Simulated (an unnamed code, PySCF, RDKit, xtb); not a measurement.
# Solving GaGeNH2F2, step by step

Given the formula GaGeNH2F2 and nothing else, which arrangement of the atoms is the most stable in the gas at 298.15 K, and what are its properties?

Plan: many cheap relaxations first (GFN2-xTB), then density-functional screening, relaxation at B3LYP-D3(BJ)/def2-SVP, vibrations and a final energy. The numbers are computed, not measured.

7 further runs of the same task are left out: 7 set aside as unsound or not needed.

## Step 1: Candidates

A program enumerates the bonding patterns with one Lewis structure each (two rings at most, one unusual centre or charged pair), with their diastereomers. O–O, O–halogen and N–halogen bonds and N–N–N chains are not drawn. That gives 35 candidates.

c052 [F][Ga-]1([F])[NH2+][Ge]1; c066 [F][GaH]/[NH+]=[Ge-]/[F]; c074 [F][GaH-]([F])[NH+]=[Ge]; c078 [NH2][Ga]([F])[Ge][F] (triplet); c094 [F][GaH]/[NH+]=[Ge-]\[F]; c131 [F][GaH-]([F])[NH+]=[Ge] (triplet); c137 [F][Ga-]1([F])[NH2+][Ge]1 (triplet); c190 [NH2+]=[Ge-][Ga]([F])[F]; c193 [F][GeH]([F])[N-][GaH+]; c211 [F][Ge]([F])=[N][GaH2]; c237 [NH2][Ga+][Ge-]([F])[F]; c253 [F][Ga]([F])[NH+]=[GeH-]; c260 [NH]=[Ge+][GaH-]([F])[F]; c265 [F][Ga]1[NH][Ge@@H]1[F]; c274 [NH2][Ga]([F])[Ge][F]; c304 [F][GaH]/[N]=[GeH]\[F]; c361 [F][Ga]1[NH2+][Ge-]1[F]; c408 [NH2][Ge]([F])([F])[Ga] (triplet); c430 [NH]=[Ge-]([F])([F])[GaH+]; c450 [F][GaH-]([F])[N+]#[GeH]; c470 [NH2][Ge-]([F])[Ga+][F]; c482 [NH]=[Ge@H-]([F])[Ga+][F]; c487 [F][Ga+][N-][GeH2][F]; c491 [F][Ga]([F])[N]=[GeH2]; c533 [NH]=[Ge]([F])[GaH][F]; c585 [NH2][Ge]([F])([F])[Ga]; c598 [NH]=[GeH][Ga]([F])[F]; c655 [F][GaH2-][N+]#[Ge][F]; c657 [F][Ge]1([F])[NH][GaH]1; c663 [F][GeH]([F])[NH][Ga]; c707 [F][GaH]/[N]=[GeH]/[F]; c795 [F][Ga-]1([F])[NH+]=[GeH]1; c865 [NH-][Ga+][GeH]([F])[F]; c885 [F][GeH]([F])[NH][Ga] (triplet); c993 [F][Ga@@H-]1[NH+]=[Ge]1[F].

Candidates are built by distance geometry, with a force field where one applies, in up to four conformers (letters a to d). 12 starts with atoms placed at random are added, to find patterns that the rules miss.

## Step 2: Search with GFN2-xTB

All 81 starts are relaxed the same way. One of them, c361b (enumerated, embedded by distance geometry), in full:

The input, start.xyz:

```xyz
7
c361b
F     -2.030166     2.164623     2.855769
F     -1.663944     1.244326    -1.369292
Ga    -0.739513     1.892796     1.615569
Ge    -0.700368     0.169534    -0.384668
N      0.356186     0.716104     0.988221
H      1.275616     1.165242     0.722250
H      0.500180    -0.048100     1.702374
```

Launch:

```sh
$ xtb start.xyz --gfn 2 --opt
```

The program printed (excerpt; [...] marks lines left out):

```text
* xtb version 6.7.1
[...]
          :  # basis functions                  34          :
[...]
          :  # electrons                        28          :
[...]
          :  Hamiltonian                  GFN2-xTB          :
[...]
          :  net charge                          0          :
          :  unpaired electrons                  0          :
[...]
   *** convergence criteria satisfied after 18 iterations ***
[...]
   *** GEOMETRY OPTIMIZATION CONVERGED AFTER 33 ITERATIONS ***
[...]
   *** convergence criteria satisfied after 3 iterations ***
[...]
         ::                     SUMMARY                     ::
         :::::::::::::::::::::::::::::::::::::::::::::::::::::
         :: total energy             -16.761902588292 Eh    ::
         :: gradient norm              0.000598239195 Eh/a0 ::
         :: HOMO-LUMO gap              4.810656294575 eV    ::
         ::.................................................::
         :: SCC energy               -16.808019427887 Eh    ::
         :: -> isotropic ES            0.037728255141 Eh    ::
         :: -> anisotropic ES          0.000618783490 Eh    ::
         :: -> anisotropic XC          0.001437849116 Eh    ::
         :: -> dispersion             -0.004654084986 Eh    ::
         :: repulsion energy           0.046116839594 Eh    ::
         :: add. restraining           0.000000000000 Eh    ::
         :: total charge               0.000000000000 e     ::
         :::::::::::::::::::::::::::::::::::::::::::::::::::::
[...]
        14        2.0000           -0.3898196             -10.6075 (HOMO)
        15                         -0.2130312              -5.7969 (LUMO)
[...]
          | TOTAL ENERGY              -16.761902588292 Eh   |
          | GRADIENT NORM               0.000598239195 Eh/α |
          | HOMO-LUMO GAP               4.810656294575 eV   |
           -------------------------------------------------
[...]
```

## Step 3: The minima found

81 of the 81 relaxations converged; 39 ended on a minimum already found. 42 distinct structures remain, the lowest 22 here:

```tsv
label	start	SMILES after	spin	energy (kcal/mol)	note
c052a	drawn	[F][Ga].[NH2][Ge][F] ‡	singlet	-24.4	fell apart
c877	random and drawn	[F][Ga].[NH2][Ge][F] ‡	singlet	-21.6	fell apart
c470a	drawn	[F][Ga].[NH2][Ge][F] ‡	singlet	-19.2	fell apart
c585a	drawn	[F][Ga].[NH2][Ge][F] ‡	singlet	-19.2	fell apart
c190a	drawn	[NH2][Ge][Ga]([F])[F] ‡	singlet	0.0	
c094c	drawn and random	[F][GaH]1[NH][Ge][F]1 ‡	singlet	4.4	bonds changed
c274a	drawn	[NH2][Ga][Ge]([F])[F] ‡	singlet	7.9	bonds changed
c655a	drawn	[F][GaH][NH][Ge][F] ‡	singlet	12.7	bonds changed
c657a	drawn	[F][GaH][NH][Ge][F] ‡	singlet	12.9	bonds changed
c333	random	[FH].[F][Ge][NH][Ga] ‡	singlet	24.6	loosely bound
c260a	drawn	[NH][Ge][GaH]([F])[F] ‡	singlet	28.8	
c533b	drawn	[NH][Ge][GaH]([F])[F] ‡	singlet	28.9	bonds changed
c533c	drawn	[NH][Ge][GaH]([F])[F] ‡	singlet	29.0	bonds changed
c795a	drawn and random	[F][Ga]([F])[NH][GeH] ‡	singlet	29.9	bonds changed
c265a	drawn	[F][Ga].[NH][GeH][F] ‡	singlet	32.5	fell apart
c482a	drawn	[F][Ga].[NH][GeH][F] ‡	singlet	32.5	loosely bound
c663a	drawn	[F][GeH]([F])[NH][Ga]	singlet	33.8	
c482b	drawn	[F][Ga].[NH][GeH][F] ‡	singlet	42.0	loosely bound
c598b	drawn	[NH]=[GeH][Ga]([F])[F]	singlet	45.6	
c598c	drawn	[NH]=[GeH][Ga]([F])[F]	singlet	46.8	
c408b	drawn	[F][Ga]1[NH2][Ge][F]1 ‡	triplet	55.3	bonds changed
c137b	drawn	[NH2][Ge][Ga]([F])[F] ‡	triplet	58.1	bonds changed
```

‡ marks the bonded skeleton alone, with all bonds drawn single: no Lewis structure was assigned that passes a check against the bond lengths.

GFN2-xTB has no spin polarisation, so it can't rank spin states and is rough for open shells.

## Step 4: Screening with a density functional

A choice of the minima (the low ones first, few conformers of a pattern, up to a cap) and the lowest that fell apart get a single point at r2SCAN-D4/def2-SVP on the tight-binding geometry, and one at HF/STO-3G for comparison. The lowest singlets are also tried as triplets at the same geometry (label ending in t). Within 40 kcal/mol but not screened, among others: c533c. The first, c190a:

The input, input.yaml:

```yaml
crystal:
  periodic: [false, false, false]
  atoms:
    - {symbol: F, position_ang: [0.703814, 1.255477, 1.787987]}
    - {symbol: F, position_ang: [-1.190329, 3.469356, 0.894022]}
    - {symbol: Ga, position_ang: [-0.841200, 1.687183, 0.875042]}
    - {symbol: Ge, position_ang: [-1.924799, -0.435973, -0.131853]}
    - {symbol: "N", position_ang: [-0.581837, -1.380130, 0.546775]}
    - {symbol: H, position_ang: [-0.460714, -2.381365, 0.457150]}
    - {symbol: H, position_ang: [0.183518, -0.986509, 1.088461]}
basis:
  gaussian: {orbitals: def2-SVP}
scf: {lower_state_search: "off"}
output: {orbitals: {seedname: orbitals}}
hamiltonian: {xc: r2scan, dispersion: d4}
```

Launch:

```sh
$ dft run input.yaml --threads 2 --pin off --max-ram 4350MiB --events-out events.jsonl --progress --plain --runs-dir runs
```

The program printed (excerpt; [...] marks lines left out):

```text
Warning: RAYON_NUM_THREADS=2 ignored (pool sized by the plan → 2); use --threads N
Functional definition: r2SCAN
  name "r2SCAN"
[...]
1290 factors; their error is unknown
[...]
mean field -115832.62617919 eV, -4256.7704979114 hartree, gradient 2.5e-6 eV, S^2 0.000000; 0 other end points of the search recorded, 0 dependent functions left out
reference -115832.62619096 eV, -4256.7704983438 hartree; 45, 45 occupied and 71, 71 virtual orbitals, 1290 factors
Total energy: -115832.66385764 eV, -4256.7718825689 hartree
Checks for a lower state left out: stability, starts, cluster_reference, orbital_swaps, neighbouring_geometries, increment
```

Run time: 2.1 s. Hardware: 2 threads of Intel Xeon Platinum 8259CL at 2.50GHz (Skylake/Cascade Lake), shared host.

Relative energies in kcal/mol, each column from its lowest structure that stays in one piece:

```tsv
label	SMILES	spin	GFN2-xTB	HF/STO-3G	r2SCAN-D4/def2-SVP
c094c	[F][GaH]1[NH][Ge][F]1 ‡	singlet	4.4	0.0	0.0
c052a	[F][Ga].[NH2][Ge][F] ‡	singlet	-24.4	70.4	4.8
c655a	[F][GaH][NH][Ge][F] ‡	singlet	12.7	10.8	7.4
c657a	[F][GaH][NH][Ge][F] ‡	singlet	12.9	11.3	7.6
c190a	[NH2][Ge][Ga]([F])[F] ‡	singlet	0.0	49.9	12.0
c663a	[F][GeH]([F])[NH][Ga]	singlet	33.8	45.6	13.2
c795a	[F][Ga]([F])[NH][GeH] ‡	singlet	29.9	31.9	21.0
c274a	[NH2][Ga][Ge]([F])[F] ‡	singlet	7.9	75.4	23.2
c333	[FH].[F][Ge][NH][Ga] ‡	singlet	24.6	77.7	24.9
c408b	[F][Ga]1[NH2][Ge][F]1 ‡	triplet	55.3	2.5	41.2
c533b	[NH][Ge][GaH]([F])[F] ‡	singlet	28.9	60.2	44.5
c260a	[NH][Ge][GaH]([F])[F] ‡	singlet	28.8	60.6	44.9
c137b	[NH2][Ge][Ga]([F])[F] ‡	triplet	58.1	22.0	46.3
c482a	[F][Ga].[NH][GeH][F] ‡	singlet	32.5	127.9	50.9
c408a	[NH2][Ga]1[F][Ge][F]1 ‡	triplet	63.2	14.3	58.0
c078b	[NH2][Ga]1[F][Ge][F]1 ‡	triplet	63.8	33.7	61.9
c078a	[NH2][Ga][F][Ge][F] ‡	triplet	63.4	47.9	64.5
c094ct	[F][GaH]1[NH][Ge][F]1 ‡	triplet	–	–	81.9
c655at	[F][GaH][NH][Ge][F] ‡	triplet	–	–	85.5
```

‡ marks the bonded skeleton alone, with all bonds drawn single: no Lewis structure was assigned that passes a check against the bond lengths.

Measured from c094c, GFN2-xTB misplaces c482a by 23 kcal/mol against r2SCAN-D4/def2-SVP, so minima dropped on its energies alone could hide the lowest isomer.

## Step 5: A second chance for lost patterns

Some ordinary bonding patterns rearranged or fell apart under GFN2-xTB. Their starts are relaxed at r2SCAN-D4/def2-SVP instead (label ending in r). The first, c265ar:

The input, input.yaml:

```yaml
crystal:
  periodic: [false, false, false]
  atoms:
    - {symbol: F, position_ang: [1.236662, -2.067059, -0.158001]}
    - {symbol: F, position_ang: [-1.411883, 2.342422, -0.292555]}
    - {symbol: Ga, position_ang: [-0.448570, -1.143039, -0.151493]}
    - {symbol: Ge, position_ang: [-0.666343, 1.278975, 0.856992]}
    - {symbol: N, position_ang: [-1.672783, -0.229140, 1.232005]}
    - {symbol: H, position_ang: [-1.387822, -0.743292, 2.124446]}
    - {symbol: H, position_ang: [0.346935, 1.744279, 1.887540]}
basis:
  gaussian: {orbitals: def2-SVP}
total_charge: 0
hamiltonian: {xc: {name: r2SCAN}, dispersion: d4}
scf: {lower_state_search: "off"}
relax: {f_tol: 0.01}
output: {orbitals: {seedname: orbitals}}
```

Launch:

```sh
$ dft run input.yaml --threads 2 --pin off --max-ram 4350MiB --events-out events.jsonl --progress --plain --runs-dir runs
```

The program printed (excerpt; [...] marks lines left out):

```text
Warning: RAYON_NUM_THREADS=2 ignored (pool sized by the plan → 2); use --threads N
[...]
Functional definition: r2SCAN
  name "r2SCAN"
[...]
1290 factors; their error is unknown
[...]
mean field -115829.29374709 eV, -4256.6480332905 hartree, gradient 6.7e-7 eV, S^2 0.000000; 0 other end points of the search recorded, 0 dependent functions left out
[...]
reference -115829.29375877 eV, -4256.6480337196 hartree; 45, 45 occupied and 71, 71 virtual orbitals, 1290 factors
[...]
Atom 3 at    -0.442102     1.237139     0.782980 Å, force     0.001658     0.005651     0.003477 eV/Å
Atom 4 at    -1.069780    -0.406112     1.374033 Å, force     0.003734    -0.008787    -0.005619 eV/Å
Atom 5 at    -1.776118    -0.668663     2.063474 Å, force    -0.000550     0.001669     0.001618 eV/Å
Atom 6 at     0.130626     2.276061     1.768263 Å, force     0.001152    -0.001074    -0.000478 eV/Å
Dipole moment:     0.132353     0.088875     0.369208 e Å
Checks for a lower state left out: stability, starts, cluster_reference, orbital_swaps, neighbouring_geometries, increment
```

It took 42 s on 2 threads of Intel Xeon Platinum 8259CL at 2.50GHz (Skylake/Cascade Lake), shared host.

Energies at r2SCAN-D4/def2-SVP after that relaxation, from the lowest structure of the screen (which was not relaxed at this level):

```tsv
label	SMILES	spin	energy (kcal/mol)
c265ar	[F][Ga]1[NH][Ge@@H]1[F]	singlet	36.7
c657ar	[F][Ge]1([F])[NH][GaH]1	singlet	36.2
```

## Step 6: Refinement at B3LYP-D3(BJ)/def2-SVP

5 candidates are relaxed at B3LYP-D3(BJ)/def2-SVP (chosen among the lowest in one piece). The first, c094c:

The input, input.yaml:

```yaml
crystal:
  periodic: [false, false, false]
  atoms:
    - {symbol: F, position_ang: [-0.340370, 0.847331, -1.945465]}
    - {symbol: F, position_ang: [0.083414, -0.145691, 1.053499]}
    - {symbol: Ga, position_ang: [0.276150, -0.480299, -1.002867]}
    - {symbol: Ge, position_ang: [-1.328027, -1.638970, 1.208483]}
    - {symbol: "N", position_ang: [-1.061369, -1.806515, -0.518215]}
    - {symbol: H, position_ang: [1.728895, -0.849198, -1.163737]}
    - {symbol: H, position_ang: [-1.539524, -2.443529, -1.139544]}
basis:
  gaussian:
    orbitals: def2-SVP
hamiltonian:
  xc: {name: B3LYP}
  dispersion: d3bj
scf:
  lower_state_search: "off"
relax:
  f_tol: 0.003
```

Launch:

```sh
$ dft run input.yaml --threads 2 --pin off --max-ram 4350MiB --events-out events.jsonl --progress --plain --runs-dir runs
```

The program printed (excerpt; [...] marks lines left out):

```text
Warning: RAYON_NUM_THREADS=2 ignored (pool sized by the plan → 2); use --threads N
[...]
Functional definition: B3LYP
  name "B3LYP"
[...]
1222 factors; integrals over basis functions are off by at most 3.3e-4 eV
[...]
mean field -115839.04214862 eV, -4257.0062804391 hartree, gradient 6.9e-6 eV, S^2 0.000000; 0 other end points of the search recorded, 0 dependent functions left out
[...]
Atom 3 at    -1.394415    -1.493557     1.196223 Å, force    -0.000518     0.000222    -0.000194 eV/Å
Atom 4 at    -1.036406    -1.825575    -0.524139 Å, force     0.001908     0.000913    -0.002384 eV/Å
Atom 5 at     1.818469    -0.864935    -1.269060 Å, force     0.000379     0.000605     0.000368 eV/Å
Atom 6 at    -1.507342    -2.498427    -1.125035 Å, force    -0.001711    -0.000461     0.001261 eV/Å
Dipole moment:    -0.296044    -0.778721     0.304994 e Å
Checks for a lower state left out: stability, starts, cluster_reference, orbital_swaps, neighbouring_geometries, increment
```

Run time: 29 s. Hardware: 2 threads of Intel Xeon Platinum 8259CL at 2.50GHz (Skylake/Cascade Lake), shared host.

Energy change by step (eV): 0.0000, -0.1339, -0.1715, -0.1741, -0.1742, -0.1746, -0.1745, -0.1747.

After the run. Bond lengths: F1–Ga3 1.768 Å, F2–Ga3 2.033 Å, F2–Ge4 1.938 Å, Ga3–N5 1.932 Å, Ge4–N5 1.788 Å, Ga3–H6 1.553 Å, N5–H7 1.018 Å. Some angles: F1–Ga3–F2 102.7°, F1–Ga3–N5 110.7°, F2–Ga3–N5 76.9°, Ga3–F2–Ge4 95.7°, F2–Ge4–N5 82.8°, Ga3–N5–Ge4 104.6°, F1–Ga3–H6 118.9°, F2–Ga3–H6 111.0°, N5–Ga3–H6 125.5°, Ga3–N5–H7 128.5°.

## Step 7: After refinement

```tsv
label	spin	r2SCAN-D4/def2-SVP (kcal/mol)	B3LYP-D3(BJ)/def2-SVP, relaxed (kcal/mol)	time
c094c	singlet	0.0	0.0	29 s
c657a	singlet	7.6	8.7	31 s
c655a	singlet	7.4	9.0	30 s
c663a	singlet	13.2	9.5	41 s
c190a	singlet	12.0	11.1	34 s
```

c094c: Bond lengths: F1–Ga3 1.768 Å, F2–Ga3 2.033 Å, F2–Ge4 1.938 Å, Ga3–N5 1.932 Å, Ge4–N5 1.788 Å, Ga3–H6 1.553 Å, N5–H7 1.018 Å. Some angles: F1–Ga3–F2 102.7°, F1–Ga3–N5 110.7°, F2–Ga3–N5 76.9°, Ga3–F2–Ge4 95.7°, F2–Ge4–N5 82.8°, Ga3–N5–Ge4 104.6°, F1–Ga3–H6 118.9°, F2–Ga3–H6 111.0°, N5–Ga3–H6 125.5°, Ga3–N5–H7 128.5°.

c657a: Bond lengths: F2–Ga3 1.762 Å, F1–Ge4 1.779 Å, Ga3–N5 1.835 Å, Ge4–N5 1.854 Å, N5–H6 1.023 Å, Ga3–H7 1.549 Å. Angles: F2–Ga3–N5 110.1°, F1–Ge4–N5 94.2°, Ga3–N5–Ge4 128.5°, F2–Ga3–H7 119.2°, N5–Ga3–H7 130.7°, Ga3–N5–H6 117.9°, Ge4–N5–H6 113.6°.

c655a: Bond lengths: F1–Ga3 1.761 Å, F2–Ge4 1.774 Å, Ga3–N5 1.838 Å, Ge4–N5 1.847 Å, N5–H6 1.025 Å, Ga3–H7 1.549 Å. Angles: F1–Ga3–N5 112.8°, F2–Ge4–N5 95.1°, Ga3–N5–Ge4 130.3°, F1–Ga3–H7 119.3°, N5–Ga3–H7 127.9°, Ga3–N5–H6 115.4°, Ge4–N5–H6 114.3°.

c663a: Bond lengths: F1–Ge4 1.753 Å, F2–Ge4 1.743 Å, Ga3–N5 1.938 Å, Ge4–N5 1.796 Å, Ge4–H6 1.532 Å, N5–H7 1.021 Å. Angles: F1–Ge4–F2 104.5°, F1–Ge4–N5 99.8°, F2–Ge4–N5 113.2°, Ga3–N5–Ge4 120.0°, F1–Ge4–H6 109.1°, F2–Ge4–H6 106.2°, N5–Ge4–H6 122.5°, Ga3–N5–H7 123.1°, Ge4–N5–H7 116.8°.

## Step 8: Are they minima? Harmonic frequencies

The lowest few in one piece go on as finalists (c663a, c190a drop out). Harmonic vibrations at B3LYP-D3(BJ)/def2-SVP test each finalist and give the zero-point energy and the thermal terms. The first, c094c:

The input, input.yaml:

```yaml
basis:
  gaussian:
    orbitals: def2-SVP
crystal:
  periodic: [false, false, false]
  atoms:
    - {symbol: F, position_ang: [-0.395479, 0.878443, -1.770619]}
    - {symbol: F, position_ang: [0.009685, -0.174981, 0.980225]}
    - {symbol: Ga, position_ang: [0.324657, -0.537839, -0.995441]}
    - {symbol: Ge, position_ang: [-1.394415, -1.493557, 1.196223]}
    - {symbol: N, position_ang: [-1.036406, -1.825575, -0.524139]}
    - {symbol: H, position_ang: [1.818469, -0.864935, -1.269060]}
    - {symbol: H, position_ang: [-1.507342, -2.498427, -1.125035]}
magnetization:
  spin_polarized: false
  initial_magnetization: 0
phonons: {}
scf:
  lower_state_search: "off"
hamiltonian:
  xc: {name: B3LYP}
  dispersion: d3bj
```

Launch:

```sh
$ dft run input.yaml --threads 2 --pin off --max-ram 4350MiB --events-out events.jsonl --progress --plain --runs-dir runs
```

The program printed (excerpt; [...] marks lines left out):

```text
Warning: RAYON_NUM_THREADS=2 ignored (pool sized by the plan → 2); use --threads N
Functional definition: B3LYP
  name "B3LYP"
[...]
1222 factors; integrals over basis functions are off by at most 3.1e-4 eV
[...]
mean field -115839.21821873 eV, -4257.0127508962 hartree, gradient 4.5e-6 eV, S^2 0.000000; 0 other end points of the search recorded, 0 dependent functions left out
[...]
Atom 5 at     1.818469    -0.864935    -1.269060 Å, force     0.000372     0.000560     0.000356 eV/Å
Atom 6 at    -1.507342    -2.498427    -1.125035 Å, force    -0.001698    -0.000489     0.001243 eV/Å
Dipole moment:    -0.296045    -0.778724     0.304997 e Å
Vibrations: 87.57 144.94 232.23 270.01 297.68 450.23 526.52 554.26 583.87 628.74 684.88 763.47 943.20 2024.87 3598.03 cm⁻¹, zero-point energy 0.730917 eV
Checks for a lower state left out: stability, starts, cluster_reference, orbital_swaps, neighbouring_geometries, increment
```

It took 2.1 min on 2 threads of Intel Xeon Platinum 8259CL at 2.50GHz (Skylake/Cascade Lake), shared host.

## Step 9: Thermal terms of the finalists

At 298.15 K and 1 atm, ideal gas, rigid rotor and harmonic oscillator:

```tsv
label	SMILES	spin	point group	lowest mode (cm⁻¹)	zero-point (kcal/mol)	G − E (kcal/mol)
c094c	[F][GaH]1[NH][Ge][F]1 ‡	singlet	C1	88	16.9	-3.9
c657a	[F][GaH][NH][Ge][F] ‡	singlet	Cs	62	16.7	-4.9
c655a	[F][GaH][NH][Ge][F] ‡	singlet	Cs	66	16.7	-4.9
```

Chiral structures get −RT ln 2 for their mirror image.

‡ marks the bonded skeleton alone, with all bonds drawn single: no Lewis structure was assigned that passes a check against the bond lengths.

## Step 10: Energies at the top level

Single points at CCSD(T)/def2-SVP + MP2/def2-TZVPP - MP2/def2-SVP on the refined geometries decide the order.

c094c, CCSD(T)/def2-SVP:

The input, input.yaml:

```yaml
crystal:
  periodic: [false, false, false]
  atoms:
    - {symbol: F, position_ang: [-0.395479, 0.878443, -1.770619]}
    - {symbol: F, position_ang: [0.009685, -0.174981, 0.980225]}
    - {symbol: Ga, position_ang: [0.324657, -0.537839, -0.995441]}
    - {symbol: Ge, position_ang: [-1.394415, -1.493557, 1.196223]}
    - {symbol: "N", position_ang: [-1.036406, -1.825575, -0.524139]}
    - {symbol: H, position_ang: [1.818469, -0.864935, -1.269060]}
    - {symbol: H, position_ang: [-1.507342, -2.498427, -1.125035]}
basis:
  gaussian: {orbitals: def2-SVP}
correlation: {method: ccsd_t, frozen_orbitals: {"N": 1, Ge: 9, H: 0, Ga: 9, F: 1}}
```

Launch:

```sh
$ dft run input.yaml --threads 2 --pin off --max-ram 4350MiB --events-out events.jsonl --progress --plain --runs-dir runs
```

The program printed (excerpt; [...] marks lines left out):

```text
Warning: RAYON_NUM_THREADS=2 ignored (pool sized by the plan → 2); use --threads N
Functional definition: HF
  name "HF"
[...]
1134 factors; integrals over basis functions are off by at most 9.7e-4 eV
[...]
mean field -115716.95049785 eV, -4252.5194950297 hartree, gradient 4.0e-6 eV, S^2 0.000000; 0 other end points of the search recorded, 0 dependent functions left out
21 core orbitals not correlated: weight in the atoms' cores, before any rotation towards them, 1.000 or more for the frozen orbitals, at most 0.000 for the correlated occupied ones
reference -115716.95049785 eV, -4252.5194950297 hartree; 24, 24 occupied and 71, 71 virtual orbitals, 1134 factors
second order -26.24794917 eV of doubles, -0.00000000 eV of singles
cycle   1  -25.26129661 eV  change    9.9e-1 eV  update   1.5e-1
[...]
cycle  11  -26.22458707 eV  change    4.5e-5 eV  update   1.7e-5
perturbative correction -0.72977866 eV, -0.0268188712 hartree
Total energy: -115743.90486358 eV, -4253.5100497000 hartree
```

It took 19 s on 2 threads of Intel Xeon Platinum 8259CL at 2.50GHz (Skylake/Cascade Lake), shared host; peak memory 0.61 GiB.

(Continued in part 2 of 2.)
